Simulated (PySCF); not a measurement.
# C2H4N2OSSi: a tour of settings

Which settings matter for C2H4N2OSSi (`[SiH3]Oc1cnsn1`)?

Programs: PySCF 2.14.0, with density-fitted response routines of our own. Each step states its level of theory. These are calculated values for one molecule, in the gas phase or a continuum, unless marked as measured. Atoms are numbered from 0 throughout.

## (1) Starting geometry

11 atoms, charge 0, multiplicity 1; geometry from: GFN2-xTB.

Bonds of the start (Å): Si0–O1 1.65, O1–C2 1.32, C2–C3 1.42, C3–N4 1.31, N4–S5 1.62, S5–N6 1.62, N6–C2 1.32, Si0–H7 1.46, Si0–H8 1.46, Si0–H9 1.46, C3–H10 1.07.

## (2) Shielding tensors: PBE0/pcSseg-1

Job settings and geometry (Å):

```
{"job": {"kind": "nmr", "xc": "PBE0", "basis": "pcSseg-1"}, "charge": 0, "multiplicity": 1}
Si    -1.911544    -0.516052    -0.679797
O     -0.837074     0.378040     0.201480
C      0.466687     0.208678     0.230620
C      1.373021     0.989330     0.999373
N      2.615941     0.611981     0.846489
S      2.672774    -0.638007    -0.186582
N      1.076713    -0.726276    -0.469420
H     -1.845510    -1.913078    -0.262079
H     -3.112592     0.184797    -0.250618
H     -1.610188    -0.383322    -2.101781
H      1.117197     1.806581     1.646351
```

Level: GIAO PBE0/pcSseg-1 NMR shielding, non-relativistic, gas phase.

The run is started by

```bash
OMP_NUM_THREADS=1 python probes_run.py task.json out
```

One launch serves the whole session: the jobs run in the order shown.

Log:

```text
coarse grid: 11112 points
cycle   1  E = -950.2958812454  dE =  1.441e+00  |g| = 6.428e-01  |ddm| = 3.445e+00
cycle   2  E = -950.2064605633  dE =  8.942e-02  |g| = 9.493e-01  |ddm| = 1.099e+00
cycle   3  E = -950.3664287192  dE = -1.600e-01  |g| = 1.199e-01  |ddm| = 7.462e-01
cycle   4  E = -950.3683208718  dE = -1.892e-03  |g| = 7.569e-02  |ddm| = 1.460e-01
cycle   5  E = -950.3694828700  dE = -1.162e-03  |g| = 1.754e-02  |ddm| = 6.002e-02
cycle   6  E = -950.3695411934  dE = -5.832e-05  |g| = 8.009e-03  |ddm| = 2.069e-02
cycle   7  E = -950.3695551133  dE = -1.392e-05  |g| = 2.069e-03  |ddm| = 7.214e-03
cycle   8  E = -950.3695559813  dE = -8.680e-07  |g| = 6.906e-04  |ddm| = 2.030e-03
final grid: 100768 points
cycle   9  E = -950.4186610479  dE = -1.005e-05  |g| = 1.039e-02  |ddm| = 2.271e-02
cycle  10  E = -950.4186270901  dE =  3.396e-05  |g| = 1.637e-02  |ddm| = 2.002e-02
cycle  11  E = -950.4186825234  dE = -5.543e-05  |g| = 5.052e-04  |ddm| = 1.286e-02
cycle  12  E = -950.4186825463  dE = -2.293e-08  |g| = 3.786e-04  |ddm| = 5.731e-04
cycle  13  E = -950.4186825765  dE = -3.020e-08  |g| = 8.683e-05  |ddm| = 3.252e-04
cycle  14  E = -950.4186825779  dE = -1.420e-09  |g| = 3.938e-05  |ddm| = 9.313e-05
cycle  15  E = -950.4186825782  dE = -3.249e-10  |g| = 8.459e-06  |ddm| = 3.265e-05
converged SCF energy = -950.4186825782

GIAO shielding tensors (ppm)
atom      isotropic    diamagn.    paramagn.     s11        s22        s33       span
  0 Si     385.141     879.918    -494.777    351.506    356.013    447.904     96.398
  1 O      239.482     397.199    -157.717    118.278    264.149    336.019    217.741
  2 C       17.442     248.951    -231.510    -45.565     30.027     67.864    113.429
  3 C       43.940     252.417    -208.478    -30.882     33.557    129.145    160.027
  4 N     -141.738     330.628    -472.366   -424.211   -208.660    207.656    631.867
  5 S       35.208    1057.270   -1022.062   -146.533    113.097    139.060    285.593
  6 N      -63.165     330.836    -394.002   -270.154   -117.168    197.826    467.981
  7 H       26.449      29.379      -2.930     23.419     24.808     31.120      7.701
  8 H       26.726      29.329      -2.603     22.688     25.653     31.836      9.148
  9 H       26.448      29.373      -2.925     23.417     24.803     31.124      7.707
 10 H       23.618      29.659      -6.041     20.550     24.563     25.741      5.192
```

Run time: 17 s. Hardware: 1 thread of Arm Neoverse V2, shared host; peak memory 0.72 GiB.

The references, computed at this level on geometries of the same kind, shield at (ppm): ¹H TMS 31.72, ¹³C TMS 186.9, ²⁹Si TMS 349.2, ¹⁵N NH3 267.7, ¹⁷O H2O 336.1, ³³S CS2 504. Their shielding less the atom's gives the shift. The references are single molecules in the gas phase, so shifts against H2O, NH3, PH3, H3PO4 or CFCl3 are not on the usual liquid scales and can be off by tens of ppm. Atoms listed in one row are averaged.

| atoms | environment | σ (ppm) | δ (ppm) | δ scaled to CDCl3 |
| --- | --- | --- | --- | --- |
| C2 | aromatic carbon bearing oxygen | 17.4 | 169.5 | 163.5 |
| C3 | aromatic CH next to a ring nitrogen | 43.9 | 143.0 | 137.6 |
| H10 | hydrogen on an aromatic CH next to a ring nitrogen | 23.62 | 8.10 | 7.74 |
| H7, H8, H9 | hydrogen on a silicon bonded to O | 26.54 | 5.18 | – |
| Si0 | silicon bonded to O, 3 H | 385.1 | -36.0 | – |
| O1 | oxygen bonded to C, Si | 239.5 | 96.6 | – |
| N4 | pyridine-type nitrogen of an azole | -141.7 | 409.5 | – |
| N6 | pyridine-type nitrogen of an azole | -63.2 | 330.9 | – |
| S5 | aromatic ring sulfur | 35 | 469 | – |

The scaled column applies a straight-line fit of computed shieldings to shifts measured in CDCl3, with any fitted terms for Cl, Br or S neighbours (root-mean-square error 0.16 ppm for H, 1.9 ppm for C).

Charges from the same density, by scheme (e):

| atoms | Mulliken | IAO | Hirshfeld | ESP fit |
| --- | --- | --- | --- | --- |
| Si0 | 0.69 | 0.87 | 0.39 | 0.60 |
| O1 | -0.59 | -0.57 | -0.19 | -0.57 |
| C2 | 0.41 | 0.28 | 0.12 | 0.74 |
| C3 | 0.11 | -0.09 | -0.01 | -0.07 |
| N4 | -0.45 | -0.44 | -0.19 | -0.38 |
| S5 | 0.54 | 0.68 | 0.24 | 0.33 |
| N6 | -0.55 | -0.52 | -0.21 | -0.52 |

Mayer bond orders: Si0–O1 0.86, O1–C2 1.02, C2–C3 1.18, C3–N4 1.58, N4–S5 1.22, S5–N6 1.17, N6–C2 1.54.

Ring of atoms C2, C3, N4, S5, N6: NICS(0) -13.1, NICS(1) -11.5, NICS(1)zz -29.1 ppm (means of both faces).

Orbitals, density, ELF and potential are computed afterwards from the orbital file.

Frontier orbitals at PBE0/pcSseg-1, with the share of their density that lies nearest to each atom:

| orbital | energy (eV) | lies on |
| --- | --- | --- |
| HOMO | -7.41 | S5 39 %; O1 16 %; C2, C3 about 15 % each |
| LUMO | -1.43 | N4 29 %; S5 22 %; N6 20 % |

ELF in a plane through or near 9 of the atoms.

Ten even steps from '0' (0.00) to '9' (1.00):
```
0000000000000000000000000000
0000000000000000000000000000
0000000000000000000000000000
0000000034100000000000000000
0000004999910000000489720000
0000005999920045300899981000
0000001799810278710999995000
0000210375531388842999996100
0014775538485652461499993000
0037996583764287845626740000
0047992162154422415701100000
0013567873377720011122100000
0000015412827671013432000000
0000024162776994001110000000
0000168622457984000000000000
0000279996213661000000000000
0000036774000000000000000000
0000002331000000000000000000
0000000000000000000000000000
0000000000000000000000000000
```
The map spans 11.0 Å across and 8.8 Å up, centred on the molecule. Atoms in the plane (x, y in Å): Si0 (2.1, 0.0), O1 (0.6, 0.7), C2 (-0.6, 0.1), C3 (-1.8, 0.7), N4 (-2.8, -0.1), S5 (-2.2, -1.6), N6 (-0.7, -1.2), H8 (2.9, 1.2), H10 (-2.0, 1.8).

log10 of the density (e/Å³) in the same plane.

Values, 10 rows by 14 columns:
```
-4.0 -4.0 -4.0 -4.0 -4.0 -4.0 -4.0 -4.0 -4.0 -4.0 -4.0 -4.0 -4.0 -4.0
-4.0 -4.0 -4.0 -3.6 -3.1 -3.2 -3.8 -4.0 -4.0 -3.7 -3.4 -3.5 -4.0 -4.0
-4.0 -4.0 -3.3 -1.9 -1.0 -1.3 -2.3 -2.1 -2.1 -2.3 -1.8 -2.0 -2.9 -3.7
-4.0 -3.4 -2.3 -1.2  0.1 -0.3 -1.2 -0.5 -0.5 -1.1 -0.3 -0.8 -2.1 -3.2
-4.0 -2.2 -1.2 -0.3  0.3  0.3  0.0  0.7  0.7 -0.4  0.0 -0.6 -2.1 -3.2
-3.9 -1.9 -0.6  0.9  0.3 -0.3  0.4 -0.3 -0.5  0.9 -0.3 -1.2 -2.5 -3.5
-4.0 -2.5 -1.4 -0.1  0.4  0.2  2.5 -0.3 -1.3 -0.8 -0.9 -1.7 -3.0 -4.0
-3.6 -2.9 -1.6 -0.2  0.6 -0.2 -0.2 -0.8 -1.8 -2.0 -2.1 -2.6 -3.6 -4.0
-3.2 -3.2 -2.3 -1.4 -1.1 -1.6 -2.0 -2.4 -3.2 -3.4 -3.5 -3.9 -4.0 -4.0
-3.4 -3.6 -3.5 -2.7 -2.6 -2.9 -3.6 -4.0 -4.0 -4.0 -4.0 -4.0 -4.0 -4.0
```
The map spans 11.0 Å across and 8.8 Å up, centred on the molecule. Atoms in the plane (x, y in Å): Si0 (2.1, 0.0), O1 (0.6, 0.7), C2 (-0.6, 0.1), C3 (-1.8, 0.7), N4 (-2.8, -0.1), S5 (-2.2, -1.6), N6 (-0.7, -1.2), H8 (2.9, 1.2), H10 (-2.0, 1.8).

On the surface of density 0.002 e/bohr³ the electrostatic potential runs from -1.37 V near N4 to 1.83 V near Si0.

## (3) Excited states and response: PBE0/def2-SVPD

Same as in step 2 but for these lines:

```diff
@@ -1,2 +1,2 @@
-{"job": {"kind": "nmr", "xc": "PBE0", "basis": "pcSseg-1"}, "charge": 0, "multiplicity": 1}
+{"job": {"kind": "uv", "xc": "PBE0", "basis": "def2-SVPD", "nstates": 6, "ntriplets": 2}, "charge": 0, "multiplicity": 1}
 Si    -1.911544    -0.516052    -0.679797
```

Method: TDDFT PBE0/def2-SVPD, vertical, gas phase, core orbitals frozen in the response.

Log:

```text
coarse grid: 11112 points
cycle   1  E = -949.9119556560  dE =  1.389e+00  |g| = 6.056e-01  |ddm| = 5.203e+00
cycle   2  E = -949.8208193586  dE =  9.114e-02  |g| = 9.165e-01  |ddm| = 1.767e+00
cycle   3  E = -949.9795162166  dE = -1.587e-01  |g| = 1.160e-01  |ddm| = 1.033e+00
cycle   4  E = -949.9814431936  dE = -1.927e-03  |g| = 7.290e-02  |ddm| = 2.495e-01
cycle   5  E = -949.9825639580  dE = -1.121e-03  |g| = 1.707e-02  |ddm| = 1.029e-01
cycle   6  E = -949.9826240388  dE = -6.008e-05  |g| = 7.865e-03  |ddm| = 3.461e-02
cycle   7  E = -949.9826378692  dE = -1.383e-05  |g| = 2.179e-03  |ddm| = 1.256e-02
cycle   8  E = -949.9826389361  dE = -1.067e-06  |g| = 5.632e-04  |ddm| = 3.573e-03
final grid: 100768 points
cycle   9  E = -950.0882202832  dE = -7.489e-06  |g| = 9.855e-03  |ddm| = 7.144e-02
cycle  10  E = -950.0881843739  dE =  3.591e-05  |g| = 1.585e-02  |ddm| = 3.118e-02
cycle  11  E = -950.0882417197  dE = -5.735e-05  |g| = 5.036e-04  |ddm| = 1.950e-02
cycle  12  E = -950.0882417624  dE = -4.273e-08  |g| = 3.171e-04  |ddm| = 1.202e-03
cycle  13  E = -950.0882417851  dE = -2.265e-08  |g| = 7.922e-05  |ddm| = 5.218e-04
cycle  14  E = -950.0882417865  dE = -1.388e-09  |g| = 3.089e-05  |ddm| = 1.454e-04
cycle  15  E = -950.0882417867  dE = -1.737e-10  |g| = 1.364e-05  |ddm| = 5.855e-05
converged SCF energy = -950.0882417867

Static polarisability (au): isotropic 81.182, principal 57.724 80.839 104.982

Singlet excitations
state   eV       nm        f      main configurations
  1   5.1961    238.6   0.14854   H->L 0.95
  2   5.2142    237.8   0.00044   H-1->L 0.99
  3   5.8226    212.9   0.00038   H->L+1 0.64, H->L+2 0.34
  4   6.2990    196.8   0.00003   H->L+2 0.62, H->L+1 0.34
  5   6.4469    192.3   0.00337   H-3->L 0.79, H-5->L 0.18
  6   6.7292    184.2   0.02031   H-2->L 0.87

Triplet excitations (Tamm-Dancoff, eV): 3.6138 4.4806
```

Wall time 22 s (1 thread of Arm Neoverse V2, shared host); peak memory 0.77 GiB.

The orbitals next to the gap, with their largest atomic shares:

| orbital | eV | atoms |
| --- | --- | --- |
| HOMO−3 | -9.58 | N6 23 %, O1 17 %, Si0 14 % |
| HOMO−2 | -9.05 | N6 34 %, N4 26 %, C3 15 % |
| HOMO−1 | -8.59 | N4 48 %, N6 31 %, S5 7 % |
| HOMO | -7.39 | S5 36 %, O1 16 %, C3 14 % |
| LUMO | -1.52 | N4 27 %, S5 23 %, N6 19 % |
| LUMO+1 | -0.20 | Si0 28 %, S5 23 %, O1 9 % |
| LUMO+2 | 0.16 | S5 53 %, Si0 14 %, N4 8 % |

With each of the 6 states as a Gaussian band of 0.4 eV half-width at 1/e, the curve within the window shown has maxima at 238 nm (ε 6,000), 185 nm (ε 910) L/(mol cm). Beyond the last state computed it falls off for lack of states. The curve at chosen wavelengths:

```tsv
nm	ε (L/mol/cm)
176	485
180	766
183	891
187	875
191	693
195	461
198	314
202	193
206	184
209	279
213	601
217	1227
221	2185
224	3072
228	4308
232	5348
236	5945
239	6023
243	5653
247	4878
250	4153
254	3152
258	2245
262	1509
265	1082
269	667
```

Leading natural transition orbitals of singlet state 1: the hole lies on S5 37 %; O1 19 %; C2, C3 about 14 % each; the particle on N4 28 %; S5 22 %; N6 18 %.

Ground-state properties from the same run:

| property | computed |
| --- | --- |
| dipole moment (D) | 1.59 |
| polarisability (Å³) | 12.03 |
| HOMO–LUMO gap (eV) | 5.88 |
| −ε(HOMO) (eV) | 7.39 |

## (4) Shielding tensors: PBE0/pcSseg-1 in acetonitrile

Same as in step 3 but for these lines:

```diff
@@ -1,2 +1,2 @@
-{"job": {"kind": "uv", "xc": "PBE0", "basis": "def2-SVPD", "nstates": 6, "ntriplets": 2}, "charge": 0, "multiplicity": 1}
+{"job": {"kind": "nmr", "xc": "PBE0", "basis": "pcSseg-1", "solvent": "acetonitrile", "pop": true, "scf": {"damp": 0.3}}, "charge": 0, "multiplicity": 1}
 Si    -1.911544    -0.516052    -0.679797
```

With the program's defaults for keys left out, this is: GIAO PBE0/pcSseg-1 NMR shielding, non-relativistic, IEF-PCM acetonitrile.

Log:

```text
damping 0.30 in the first 6 cycles
final grid: 100768 points
cycle   1  E = -950.3531582813  dE =  1.433e+00  |g| = 6.378e-01  |ddm| = 3.441e+00
cycle   2  E = -950.3865673603  dE = -3.341e-02  |g| = 4.662e-01  |ddm| = 7.095e-01
cycle   3  E = -950.4016556924  dE = -1.509e-02  |g| = 3.705e-01  |ddm| = 5.393e-01
cycle   4  E = -950.4086338470  dE = -6.978e-03  |g| = 3.039e-01  |ddm| = 4.260e-01
cycle   5  E = -950.4121433811  dE = -3.510e-03  |g| = 2.679e-01  |ddm| = 3.681e-01
cycle   6  E = -950.3813696912  dE =  3.077e-02  |g| = 4.808e-01  |ddm| = 4.910e-01
cycle   7  E = -950.2796815458  dE =  1.017e-01  |g| = 8.727e-01  |ddm| = 8.646e-01
cycle   8  E = -950.4233638639  dE = -1.437e-01  |g| = 8.842e-02  |ddm| = 5.599e-01
cycle   9  E = -950.4248902406  dE = -1.526e-03  |g| = 1.505e-02  |ddm| = 6.767e-02
cycle  10  E = -950.4249330581  dE = -4.282e-05  |g| = 5.843e-03  |ddm| = 1.256e-02
cycle  11  E = -950.4249400365  dE = -6.978e-06  |g| = 9.879e-04  |ddm| = 4.338e-03
cycle  12  E = -950.4249402352  dE = -1.987e-07  |g| = 3.833e-04  |ddm| = 1.106e-03
cycle  13  E = -950.4249402700  dE = -3.486e-08  |g| = 8.637e-05  |ddm| = 3.933e-04
cycle  14  E = -950.4249402717  dE = -1.659e-09  |g| = 2.767e-05  |ddm| = 9.336e-05
cycle  15  E = -950.4249402718  dE = -1.708e-10  |g| = 9.251e-06  |ddm| = 3.061e-05
converged SCF energy = -950.4249402718

GIAO shielding tensors (ppm)
atom      isotropic    diamagn.    paramagn.     s11        s22        s33       span
  0 Si     384.041     879.796    -495.755    350.063    355.263    446.796     96.733
  1 O      236.341     397.510    -161.169    114.202    259.233    335.588    221.386
  2 C       16.723     248.530    -231.807    -45.156     27.728     67.598    112.754
  3 C       41.517     252.179    -210.662    -31.536     25.677    130.409    161.945
  4 N     -128.165     332.423    -460.588   -390.001   -204.385    209.891    599.893
  5 S       32.417    1057.148   -1024.731   -140.930    108.725    129.456    270.386
  6 N      -55.589     331.388    -386.977   -252.110   -114.260    199.604    451.714
  7 H       26.443      29.317      -2.874     23.415     24.800     31.112      7.697
  8 H       26.683      29.216      -2.533     22.616     25.591     31.843      9.227
  9 H       26.441      29.311      -2.870     23.413     24.794     31.116      7.703
 10 H       23.345      29.202      -5.857     19.993     24.438     25.603      5.609
```

It took 15 s on 1 thread of Arm Neoverse V2, shared host; peak memory 0.86 GiB.

Key values: δ C2 171.1, C3 146.3, Si0 -35.1, O1 107.8, H10 8.35, H7 5.17 ppm (means over like atoms).

## (5) Nuclear shieldings: LDA/pcSseg-1

Same as in step 4 but for these lines:

```diff
@@ -1,2 +1,2 @@
-{"job": {"kind": "nmr", "xc": "PBE0", "basis": "pcSseg-1", "solvent": "acetonitrile", "pop": true, "scf": {"damp": 0.3}}, "charge": 0, "multiplicity": 1}
+{"job": {"kind": "nmr", "xc": "LDA", "basis": "pcSseg-1", "pop": true, "scf": {"aux": "def2-universal-jkfit"}}, "charge": 0, "multiplicity": 1}
 Si    -1.911544    -0.516052    -0.679797
```

With the program's defaults for keys left out, this is: GIAO LDA/pcSseg-1 NMR shielding, non-relativistic, gas phase.

Log:

```text
final grid: 100768 points
cycle   1  E = -946.2670921163  dE =  1.282e+00  |g| = 7.652e-01  |ddm| = 3.511e+00
cycle   2  E = -945.7733972767  dE =  4.937e-01  |g| = 1.725e+00  |ddm| = 2.005e+00
cycle   3  E = -946.3415994214  dE = -5.682e-01  |g| = 3.562e-01  |ddm| = 1.708e+00
cycle   4  E = -946.3670202814  dE = -2.542e-02  |g| = 1.626e-01  |ddm| = 4.217e-01
cycle   5  E = -946.3712835784  dE = -4.263e-03  |g| = 7.862e-02  |ddm| = 1.601e-01
cycle   6  E = -946.3725174729  dE = -1.234e-03  |g| = 3.235e-02  |ddm| = 8.685e-02
cycle   7  E = -946.3727278173  dE = -2.103e-04  |g| = 1.071e-02  |ddm| = 2.727e-02
cycle   8  E = -946.3727546462  dE = -2.683e-05  |g| = 3.201e-03  |ddm| = 1.170e-02
cycle   9  E = -946.3727571166  dE = -2.470e-06  |g| = 8.822e-04  |ddm| = 3.885e-03
cycle  10  E = -946.3727573011  dE = -1.845e-07  |g| = 3.124e-04  |ddm| = 1.087e-03
cycle  11  E = -946.3727573188  dE = -1.769e-08  |g| = 1.554e-04  |ddm| = 3.531e-04
cycle  12  E = -946.3727573234  dE = -4.608e-09  |g| = 2.550e-05  |ddm| = 1.264e-04
cycle  13  E = -946.3727573236  dE = -1.746e-10  |g| = 3.118e-06  |ddm| = 3.346e-05
converged SCF energy = -946.3727573236

GIAO shielding tensors (ppm)
atom      isotropic    diamagn.    paramagn.     s11        s22        s33       span
  0 Si     350.713     881.458    -530.745    308.626    312.549    430.964    122.339
  1 O      229.398     396.533    -167.135     98.843    252.526    336.825    237.982
  2 C       11.410     250.502    -239.092    -41.625     21.436     54.420     96.044
  3 C       39.387     253.527    -214.140    -28.057     22.129    124.089    152.146
  4 N     -136.433     332.257    -468.689   -406.826   -198.285    195.812    602.638
  5 S       -3.880    1057.810   -1061.691   -143.648     44.877     87.129    230.776
  6 N      -62.571     331.388    -393.959   -257.798   -116.201    186.287    444.085
  7 H       25.593      28.838      -3.245     22.592     23.909     30.279      7.687
  8 H       25.908      28.781      -2.873     21.901     24.964     30.859      8.959
  9 H       25.593      28.833      -3.240     22.590     23.904     30.284      7.693
 10 H       23.348      29.481      -6.133     20.390     24.225     25.427      5.037
```

Wall time 12 s (1 thread of Arm Neoverse V2, shared host); peak memory 0.64 GiB.

In short: δ C2 171.9, C3 143.9, Si0 -36.5, O1 114.9, H10 7.93, H7 5.58 ppm (means over like atoms).

(Continued in part 2 of 2.)
